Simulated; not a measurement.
# MgZn6: a trial structure relaxed, part 3 of 4

Aim: relax a trial structure of MgZn6 and see where it ends.

DFT PBE, scalar-relativistic, plane waves, PAW. Earlier steps stand in the parts before.

## Step 4: Relaxation on the finer mesh

The end of the coarse run is made exact in the group found at a tolerance of 0.06 Å and reduced to its primitive cell.

input.yaml reads:

```yaml
crystal:
  lattice:
    - [6.1199532672, 0.0, 0.0]
    - [0.0, 6.1199532672, 0.0]
    - [0.0, 0.0, 6.1199532672]
  atoms:
    - { symbol: Mg, position: [0.0, 0.0, 0.0] }
    - { symbol: Zn, position: [0.1939633561, 0.5, 0.5] }
    - { symbol: Zn, position: [0.5, 0.1939633561, 0.5] }
    - { symbol: Zn, position: [0.8060366439, 0.5, 0.5] }
    - { symbol: Zn, position: [0.5, 0.8060366439, 0.5] }
    - { symbol: Zn, position: [0.5, 0.5, 0.1939633561] }
    - { symbol: Zn, position: [0.5, 0.5, 0.8060366439] }
basis:
  ecutwfc: 420
kpoints:
  mp_grid: { grid: [6, 6, 6] }
hamiltonian:
  xc: pbe
scf:
  occupations: { method: gaussian, width: 0.1 }
output:
  forces: true
  stress: true
  eigenvalues: true
relax:
  adjacent_minimum: "off"
  f_tol: 0.01
  max_steps: 80
  cell: { stress_tol: 0.05 }
```

Run with:

```bash
$ dft run input.yaml --threads 1 --pin off --max-ram 2048MiB --backend cpu --events-out ev --progress --plain --runs-dir out
```

What it wrote:

```text
Warning: RAYON_NUM_THREADS=1 ignored (pool sized by the plan → 1); use --threads N
Engine: dft, x86_64-unknown-linux-gnu
Pseudopotentials: kind: paw
Pseudopotential: Mg, paw, valence charge 10, recommended cutoff 420 eV (normal), Mg.paw
Pseudopotential: Zn, paw, valence charge 12, recommended cutoff 420 eV (normal), Zn.paw
Functional definition: PBE
  parameter kappa = 0.804
  parameter beta = 0.06672455060314922
  exchange = pbe_x(kappa = kappa, mu = beta*pi^2/3)
  correlation = pbe_c(beta = beta)
Crystal: 7 atoms, lattice volume = 229.216 Å³
Basis set: ecut = 420 eV, 4457 PW (Γ), exchange–correlation on 90×90×90 points (8 copies of the dense FFT grid, shifted against one another)
Bands: 50, of which v1, the nominal top of the filled ones, is band 41 counted from 1 (40 counted from 0)
Symmetry: 48 space group operations
Space group: Pm-3m (ITA 221), of the structure as read, at distance tolerance 6.1e-5 Å
k-points: 20 of 216
Non-local potential: Mg, projectors of the file, l = 0: 3, l = 1: 2, l = 2: 1
Non-local potential: Zn, projectors of the file, l = 0: 2, l = 1: 2, l = 2: 3, l = 3: 1
PAW form: soft (Blöchl's): semilocal exchange-correlation on the pseudo side does not see the compensation charge
PAW one-centre angular grid: Mg, 110 points (default); XC on 64 Gauss nodes
PAW one-centre angular grid: Zn, 590 points (default); XC on 64 Gauss nodes
Initial density: superposition of atomic densities (neutral atoms: chi_scale 0, normalization atom), corrected by the library's trained network
Initial wavefunctions: pseudopotential atomic-orbital guess
Functional: x = pbe(κ = 0.804, μ = 0.2195149727645171), c = pbe(β = 0.06672455060314922)
SCF iter   1: F=—  HF=-21834.064780 eV  |F-HF|=—  |Δ(HF+E_count)|=         —  Δρ=1.68e-3  dr2=2.73e-2  ethr=1.77e-3  ⟨swp⟩=9.5  Hψ=4790  notcnv=0  defer=4
preconditioner: auto → LDOS  [metal: Δε(μ)=0.084 eV  Ē_g=8.819 eV  σ=0.100 eV  W_gap=0.40  n_scr=56 (ndim 8)  ℏωp=21.1 eV  f_vac=0.135  D(μ)=2.83/eV (n_scr^D=18)  β→1.0]
SCF iter   2: F=—  HF=-21834.063170 eV  |F-HF|=—  |Δ(HF+E_count)|=   1.61e-3  Δρ=1.52e-3  dr2=5.44e-3  ethr=3.33e-5  ⟨swp⟩=2.0  Hψ=1990  notcnv=0  defer=20
SCF iter   3: F=—  HF=-21834.063199 eV  |F-HF|=—  |Δ(HF+E_count)|=   2.96e-5  Δρ=1.56e-3  dr2=3.72e-3  ethr=6.64e-6  ⟨swp⟩=2.0  Hψ=1698  notcnv=0  defer=20
SCF iter   4: F=—  HF=-21834.061656 eV  |F-HF|=—  |Δ(HF+E_count)|=   1.54e-3  Δρ=4.42e-4  dr2=7.16e-4  ethr=4.54e-6  ⟨swp⟩=2.0  Hψ=1572  notcnv=0  defer=20
SCF iter   5: F=—  HF=-21834.061449 eV  |F-HF|=—  |Δ(HF+E_count)|=   2.07e-4  Δρ=1.39e-4  dr2=4.93e-5  ethr=8.73e-7  ⟨swp⟩=2.0  Hψ=1693  notcnv=0  defer=20
SCF iter   6: F=—  HF=-21834.061421 eV  |F-HF|=—  |Δ(HF+E_count)|=   2.81e-5  Δρ=2.73e-5  dr2=2.11e-6  ethr=6.01e-8  ⟨swp⟩=2.0  Hψ=1698  notcnv=0  defer=20
SCF iter   7: F=-21834.061422 eV  HF=-21834.061422 eV  |F-HF|=1.02e-8  |Δ(HF+E_count)|=   6.69e-7  Δρ=5.23e-6  dr2=4.96e-8  ethr=1.22e-10  ⟨swp⟩=8.4  Hψ=5251  notcnv=0
SCF 1 converged in 7 iterations: F = -21834.061422 eV  dr2 = 4.96e-8
relax step   1: F+E_penalty+E_count = -21834.06142152 eV  Δ(F+E_penalty+E_count) = +0.000e0 eV  max|allowed force component| = 1.062e-1 eV/Å  Δτ_max = 0.0000 Å  P = -0.631 GPa  Ω = 229.216 Å³  (7 SCF iters, dr2 threshold 1.00e-7 eV, accepted)
Crystal: 7 atoms, lattice volume = 226.372 Å³
Basis set: ecut = 420 eV, 4385 PW (Γ), exchange–correlation on 90×90×90 points (8 copies of the dense FFT grid, shifted against one another)
Initial density: handed on by an earlier stage of this run
Initial wavefunctions: those handed on with the density
iter 1 solved again at ethr=6.09e-7 eV; its pass at ethr=3.10e-3 eV (dr2=5.00e-4 eV) is discarded
SCF iter   1: F=—  HF=-21834.073038 eV  |F-HF|=—  |Δ(HF+E_count)|=         —  Δρ=7.15e-4  dr2=8.10e-4  ethr=6.09e-7  ⟨swp⟩=2.8  Hψ=4636  notcnv=0
eigensolver tolerance schedule calibrated: the retry pair's looser diagonalisation under-reported the residual by θ = 0.38 (0.10/decade); ethr = c·dr2/N_el runs at the constant in force after the calibration composes with the one it found (an armed cap, an earlier calibration), c = 9.4e-2
preconditioner: auto → LDOS  [metal: Δε(μ)=0.103 eV  Ē_g=8.864 eV  σ=0.100 eV  W_gap=0.49  n_scr=32 (ndim 8)  ℏωp=21.2 eV  f_vac=0.127  D(μ)=2.71/eV (n_scr^D=18)  β→1.0]
SCF iter   2: F=—  HF=-21834.073602 eV  |F-HF|=—  |Δ(HF+E_count)|=   5.65e-4  Δρ=1.16e-3  dr2=1.70e-3  ethr=6.09e-7  ⟨swp⟩=2.0  Hψ=1745  notcnv=0  recentre
SCF iter   3: F=—  HF=-21834.072799 eV  |F-HF|=—  |Δ(HF+E_count)|=   8.04e-4  Δρ=2.05e-4  dr2=7.33e-5  ethr=6.09e-7  ⟨swp⟩=2.0  Hψ=1743  notcnv=0
SCF iter   4: F=—  HF=-21834.072771 eV  |F-HF|=—  |Δ(HF+E_count)|=   2.79e-5  Δρ=2.67e-5  dr2=2.02e-6  ethr=8.37e-8  ⟨swp⟩=2.0  Hψ=1643  notcnv=0
SCF iter   5: F=—  HF=-21834.072771 eV  |F-HF|=—  |Δ(HF+E_count)|=   4.83e-7  Δρ=1.19e-5  dr2=7.14e-7  ethr=8.00e-10  ⟨swp⟩=6.7  Hψ=4340  notcnv=0
SCF iter   6: F=-21834.072771 eV  HF=-21834.072771 eV  |F-HF|=3.52e-9  |Δ(HF+E_count)|=   1.71e-7  Δρ=1.24e-6  dr2=4.72e-9  ethr=8.00e-10  ⟨swp⟩=5.0  Hψ=3919  notcnv=0
SCF 2 converged in 6 iterations: F = -21834.072771 eV  dr2 = 4.72e-9
relax step   2: F+E_penalty+E_count = -21834.07277131 eV  Δ(F+E_penalty+E_count) = -1.135e-2 eV  max|allowed force component| = 2.828e-2 eV/Å  Δτ_max = 0.0038 Å  P = -0.396 GPa  Ω = 226.372 Å³  energy of the carried Pulay correction = +6.389e-4 eV  (6 SCF iters, dr2 threshold 7.00e-7 eV, accepted)
Crystal: 7 atoms, lattice volume = 221.440 Å³
iter 1 solved again at ethr=2.62e-6 eV; its pass at ethr=3.10e-3 eV (dr2=2.15e-3 eV) is discarded
SCF iter   1: F=—  HF=-21834.080252 eV  |F-HF|=—  |Δ(HF+E_count)|=         —  Δρ=1.22e-3  dr2=2.36e-3  ethr=2.62e-6  ⟨swp⟩=1.6  Hψ=4600  notcnv=0
preconditioner: auto → LDOS  [metal: Δε(μ)=0.109 eV  Ē_g=8.911 eV  σ=0.100 eV  W_gap=0.48  n_scr=32 (ndim 8)  ℏωp=21.5 eV  f_vac=0.125  D(μ)=2.57/eV (n_scr^D=6)  β→1.0]
SCF iter   2: F=—  HF=-21834.081734 eV  |F-HF|=—  |Δ(HF+E_count)|=   1.48e-3  Δρ=1.93e-3  dr2=4.59e-3  ethr=2.62e-6  ⟨swp⟩=2.0  Hψ=1744  notcnv=0  recentre
SCF iter   3: F=—  HF=-21834.079574 eV  |F-HF|=—  |Δ(HF+E_count)|=   2.16e-3  Δρ=3.70e-4  dr2=2.36e-4  ethr=2.62e-6  ⟨swp⟩=2.0  Hψ=1733  notcnv=0
SCF iter   4: F=—  HF=-21834.079475 eV  |F-HF|=—  |Δ(HF+E_count)|=   9.94e-5  Δρ=4.70e-5  dr2=5.98e-6  ethr=2.88e-7  ⟨swp⟩=2.0  Hψ=1662  notcnv=0
SCF iter   5: F=—  HF=-21834.079476 eV  |F-HF|=—  |Δ(HF+E_count)|=   9.42e-7  Δρ=1.97e-5  dr2=2.02e-6  ethr=7.29e-9  ⟨swp⟩=2.0  Hψ=1743  notcnv=0
SCF iter   6: F=-21834.079475 eV  HF=-21834.079475 eV  |F-HF|=8.57e-9  |Δ(HF+E_count)|=   6.20e-7  Δρ=1.88e-6  dr2=6.08e-9  ethr=4.78e-10  ⟨swp⟩=3.3  Hψ=4254  notcnv=0
SCF 3 converged in 6 iterations: F = -21834.079475 eV  dr2 = 6.08e-9
relax step   3: F+E_penalty+E_count = -21834.07947527 eV  Δ(F+E_penalty+E_count) = -6.704e-3 eV  max|allowed force component| = 6.705e-3 eV/Å  Δτ_max = 0.0004 Å  P = +0.047 GPa  Ω = 221.440 Å³  energy of the carried Pulay correction = +1.766e-3 eV  (6 SCF iters, dr2 threshold 3.92e-7 eV, accepted)
Initial wavefunctions: pseudopotential atomic-orbital guess (no wavefunctions were taken with the density)
iter 1 solved again at ethr=6.61e-7 eV; its pass at ethr=3.10e-3 eV (dr2=5.42e-4 eV) is discarded
SCF iter   1: F=—  HF=-21834.077678 eV  |F-HF|=—  |Δ(HF+E_count)|=         —  Δρ=4.00e-5  dr2=1.08e-6  ethr=6.61e-7  ⟨swp⟩=2.7  Hψ=6829  notcnv=0
eigensolver tolerance schedule: the retry pair's looser diagonalisation over-reported the residual by 499.91 of it (diagonalisation noise at 0.12 of the residual, at the tolerance the schedule requests for it); recorded, not acted on — ethr = c·dr2/N_el stays at c = 1.0e-1
preconditioner: auto → LDOS  [metal: Δε(μ)=0.109 eV  Ē_g=8.931 eV  σ=0.100 eV  W_gap=0.48  n_scr=32 (ndim 8)  ℏωp=21.5 eV  f_vac=0.124  D(μ)=2.56/eV (n_scr^D=6)  β→1.0]
SCF iter   2: F=—  HF=-21834.077665 eV  |F-HF|=—  |Δ(HF+E_count)|=   1.30e-5  Δρ=9.72e-5  dr2=1.15e-5  ethr=1.32e-9  ⟨swp⟩=3.0  Hψ=2391  notcnv=0
SCF iter   3: F=—  HF=-21834.077662 eV  |F-HF|=—  |Δ(HF+E_count)|=   2.41e-6  Δρ=8.68e-5  dr2=9.33e-6  ethr=1.32e-9  ⟨swp⟩=3.0  Hψ=2341  notcnv=0
SCF iter   4: F=—  HF=-21834.077658 eV  |F-HF|=—  |Δ(HF+E_count)|=   3.88e-6  Δρ=3.68e-5  dr2=1.66e-6  ethr=1.32e-9  ⟨swp⟩=2.0  Hψ=1738  notcnv=0
SCF iter   5: F=—  HF=-21834.077658 eV  |F-HF|=—  |Δ(HF+E_count)|=   8.06e-7  Δρ=7.89e-6  dr2=7.55e-8  ethr=1.32e-9  ⟨swp⟩=2.0  Hψ=1689  notcnv=0
SCF iter   6: F=—  HF=-21834.077657 eV  |F-HF|=—  |Δ(HF+E_count)|=   3.78e-8  Δρ=8.47e-7  dr2=9.02e-10  ethr=9.20e-11  ⟨swp⟩=2.0  Hψ=1639  notcnv=0
SCF iter   7: F=-21834.077657 eV  HF=-21834.077657 eV  |F-HF|=2.18e-11  |Δ(HF+E_count)|=  3.20e-10  Δρ=1.00e-7  dr2=1.41e-11  ethr=1.00e-12  ⟨swp⟩=3.3  Hψ=4460  notcnv=0
SCF 4 converged in 7 iterations: F = -21834.077657 eV  dr2 = 1.41e-11
relax step   4: F+E_penalty+E_count = -21834.07765749 eV  Δ(F+E_penalty+E_count) = +1.818e-3 eV  max|allowed force component| = 6.429e-3 eV/Å  Δτ_max = 0.0000 Å  P = +0.047 GPa  Ω = 221.440 Å³  stress off target by 4.65e-2 GPa  SCF on the basis re-selected at this cell (its energy is not comparable with the rows above)  (7 SCF iters)
basis re-selected at this cell: Δ(F+E_penalty+E_count) = +1.818e-3 eV, ΔP = -0.000 GPa vs the last step (what re-selecting the basis moved, of the pressure what is left beyond the Pulay correction that the steps carried, after the strain that the cell walked since its last selection, with what the two solves' SCF thresholds leave and, on support functions, any second-order correction that the steps lacked; it is no measure of the basis error at this ecutwfc). This SCF's stress stands 4.65e-2 GPa from its target on what of the cell is left free (relax.cell.stress_tol is 5.00e-2 GPa) and its largest allowed force component is 6.43e-3 eV/Å (relax.f_tol is 1.00e-2 eV/Å): within both
SCF converged after 7 iterations
Free energy (F): -21834.077657 eV
Harris-Foulkes:  -21834.077657 eV  (|F-HF|=2.18e-11)
Internal energy: -21834.064875 eV  (E = F + TS)
E sigma→0 (E₀):  -21834.071266 eV
Entropy (-TS):   -0.012783 eV (-1.826 meV/atom)
Fermi energy:    3.375251 eV
--- Per-component energies (eV) ---
  E_band       = -624.127634
  E_kinetic    = 853.045253
  E_local      = -16363.888166  (includes V_loc(G=0)·N_el)
  E_nonlocal   = 3758.508476
  E_hartree    = 6922.758535
  E_xc         = -847.190062
  E_vxc        = -341.332073  (∫ρ·V_xc dr)
  E_paw        = -11239.206819  (= ΣΔE_a)
  E_vpaw       = -2375.975962  (= ΣTr[D̂ρ^β])
  E_aug_tail   = -0.002126  (compensation charges beyond the density's cutoff)
  E_ewald      = -4918.089966
  E_smearing   = -0.012783  (= −TS)
  E_closure    = 0.000000  (closes the sum)
  Σ components = -21834.077657   (vs F -21834.077657, Δ=0.00e0)
--- Forces (eV/Å), atoms counted from 1 ---
  atom   1  Mg     0.00000000     0.00000000     0.00000000
  atom   2  Zn     0.00642871     0.00000000     0.00000000
  atom   3  Zn    -0.00000000     0.00642871     0.00000000
  atom   4  Zn    -0.00642871    -0.00000000    -0.00000000
  atom   5  Zn     0.00000000    -0.00642871    -0.00000000
  atom   6  Zn    -0.00000000    -0.00000000     0.00642871
  atom   7  Zn     0.00000000     0.00000000    -0.00642871
  max |Σ_I F_I| component: 3.88e-17 eV/Å
--- Stress (GPa, compression-positive) ---
        0.046540      -0.000000      -0.000000
       -0.000000       0.046540       0.000000
       -0.000000       0.000000       0.046540
  P = ⅓ Tr σ = 0.0465 GPa (0.465 kbar)
--- Band table (eV; the first three rows and the last of 20) ---
  k-point 0: bands = ["-73.5358", "-40.2981", "-40.2981", "-40.2981", "-5.5787", "-4.5090", "-4.5090", "-4.5090", "-4.2575", "-4.2575", "-4.2427", "-4.2427", "-4.2427", "-4.1590", "-4.1590", "-4.1590", "-4.1550", "-4.1550", "-4.1334", "-3.8123", "-3.8123", "-3.8123", "-3.7764", "-3.7330", "-3.7330", "-3.7330", "-3.6768", "-3.6768", "-3.5782", "-3.5592", "-3.5592", "-3.5592", "-3.3129", "-3.3129", "-3.3129", "0.5813", "0.5813", "0.6751", "0.6751", "0.6751", "1.2493", "3.4999", "5.6823", "5.6823", "5.6823", "6.1761", "6.1761", "6.1761", "6.7810", "6.7810"]
  k-point 1: bands = ["-73.5358", "-40.2981", "-40.2981", "-40.2981", "-5.5313", "-4.5494", "-4.4983", "-4.4983", "-4.2904", "-4.2904", "-4.2569", "-4.2518", "-4.2390", "-4.1737", "-4.1556", "-4.1413", "-4.1335", "-4.1089", "-4.1089", "-3.8315", "-3.8315", "-3.8010", "-3.7481", "-3.7401", "-3.7037", "-3.7037", "-3.6840", "-3.6768", "-3.5703", "-3.5589", "-3.5589", "-3.5537", "-3.3457", "-3.3457", "-3.3129", "-0.4301", "0.5968", "0.7546", "0.7546", "1.0589", "2.1937", "3.2636", "4.8891", "4.8891", "5.7123", "6.3140", "6.3565", "6.4888", "6.4888", "7.4705"]
  k-point 2: bands = ["-73.5358", "-40.2981", "-40.2981", "-40.2981", "-5.4216", "-4.6410", "-4.4681", "-4.4681", "-4.3571", "-4.3571", "-4.2557", "-4.2438", "-4.2297", "-4.1834", "-4.1591", "-4.1583", "-4.1088", "-4.0418", "-4.0418", "-3.8638", "-3.8638", "-3.7771", "-3.7732", "-3.7041", "-3.6768", "-3.6520", "-3.6387", "-3.6387", "-3.5580", "-3.5580", "-3.5573", "-3.5399", "-3.4285", "-3.4285", "-3.3129", "-1.2151", "0.6287", "0.9352", "0.9352", "1.2624", "2.7498", "3.7410", "4.1077", "4.1077", "5.7759", "5.8456", "6.4856", "6.8241", "6.8241", "7.8307"]
  k-point 19: bands = ["-73.5358", "-40.2981", "-40.2981", "-40.2981", "-4.5593", "-4.5593", "-4.5593", "-4.5508", "-4.5508", "-4.5508", "-4.5483", "-4.2323", "-4.0662", "-4.0662", "-4.0520", "-4.0520", "-4.0520", "-4.0518", "-4.0518", "-4.0518", "-3.8215", "-3.8215", "-3.8215", "-3.8080", "-3.8080", "-3.8080", "-3.7554", "-3.7554", "-3.5059", "-3.4397", "-3.4397", "-3.4397", "-3.3512", "-3.3512", "-3.2619", "-0.9998", "-0.9998", "-0.9998", "2.3684", "2.4562", "2.4562", "2.4562", "5.4636", "5.4636", "5.4636", "7.3212", "7.3212", "7.8216", "7.8216", "7.8216"]
--- Relaxed structure (3 steps of the walk, 3 accepted, 1 SCFs on fresh bases) ---
  F+E_penalty+E_count = -21834.07765749 eV   max|allowed force component| = 6.429e-3 eV/Å   (the final SCF, on the basis selected at the relaxed cell)
  cell:  # Å, volume = 221.4400 Å³
    - [6.049953562883919, 2.3351900575695235e-33, 6.419766481290786e-35]
    - [1.3080274205629974e-33, 6.049953562883919, 0.0]
    - [6.419766481290786e-35, 0.0, 6.049953562883919]
  atoms:
    - { symbol: Mg, position: [3.037004066110777e-20, 3.2900877382866745e-20, 1.2654183608794869e-21] }
    - { symbol: Zn, position: [0.19466514301040838, 0.49999999999999994, 0.49999999999999994] }
    - { symbol: Zn, position: [0.49999999999999994, 0.19466514301040838, 0.49999999999999994] }
    - { symbol: Zn, position: [0.8053348569895914, 0.49999999999999994, 0.49999999999999994] }
    - { symbol: Zn, position: [0.49999999999999994, 0.8053348569895914, 0.49999999999999994] }
    - { symbol: Zn, position: [0.49999999999999994, 0.49999999999999994, 0.19466514301040838] }
    - { symbol: Zn, position: [0.49999999999999994, 0.49999999999999994, 0.8053348569895914] }
```

Run time: 81 s. Hardware: 1 thread of Intel Xeon Platinum 8488C (Sapphire Rapids), shared host; peak memory 0.61 GiB.

Relaxation path:

```
step  energy from step 1 (eV/cell)  largest force component (eV/Å)  pressure (GPa)  volume (Å³)
   1                        0.0000                          0.1062           -0.63       229.22
   2                       -0.0113                          0.0283           -0.40       226.37
   3                       -0.0181                          0.0067            0.05       221.44
   4                       -0.0162                          0.0064            0.05       221.44
```

Step 1 is the start. Step 4 repeats the geometry before it on a plane-wave basis chosen anew for that cell, so its energy need not be comparable with the rows above.

|  | before | after | change |
| --- | --- | --- | --- |
| a (Å) | 6.120 | 6.050 | -1.1 % |
| b (Å) | 6.120 | 6.050 | -1.1 % |
| c (Å) | 6.120 | 6.050 | -1.1 % |
| volume (Å³/atom) | 32.75 | 31.63 | -3.4 % |
| shortest distance (Å) | 2.374 | 2.355 | -0.8 % |
| space group (0.01 Å) | Pm-3m | Pm-3m | same |

Forces and stress were held to the start's 48 operations: a distortion of lower symmetry was not tested.

(Part 3 of 4 ends here.)
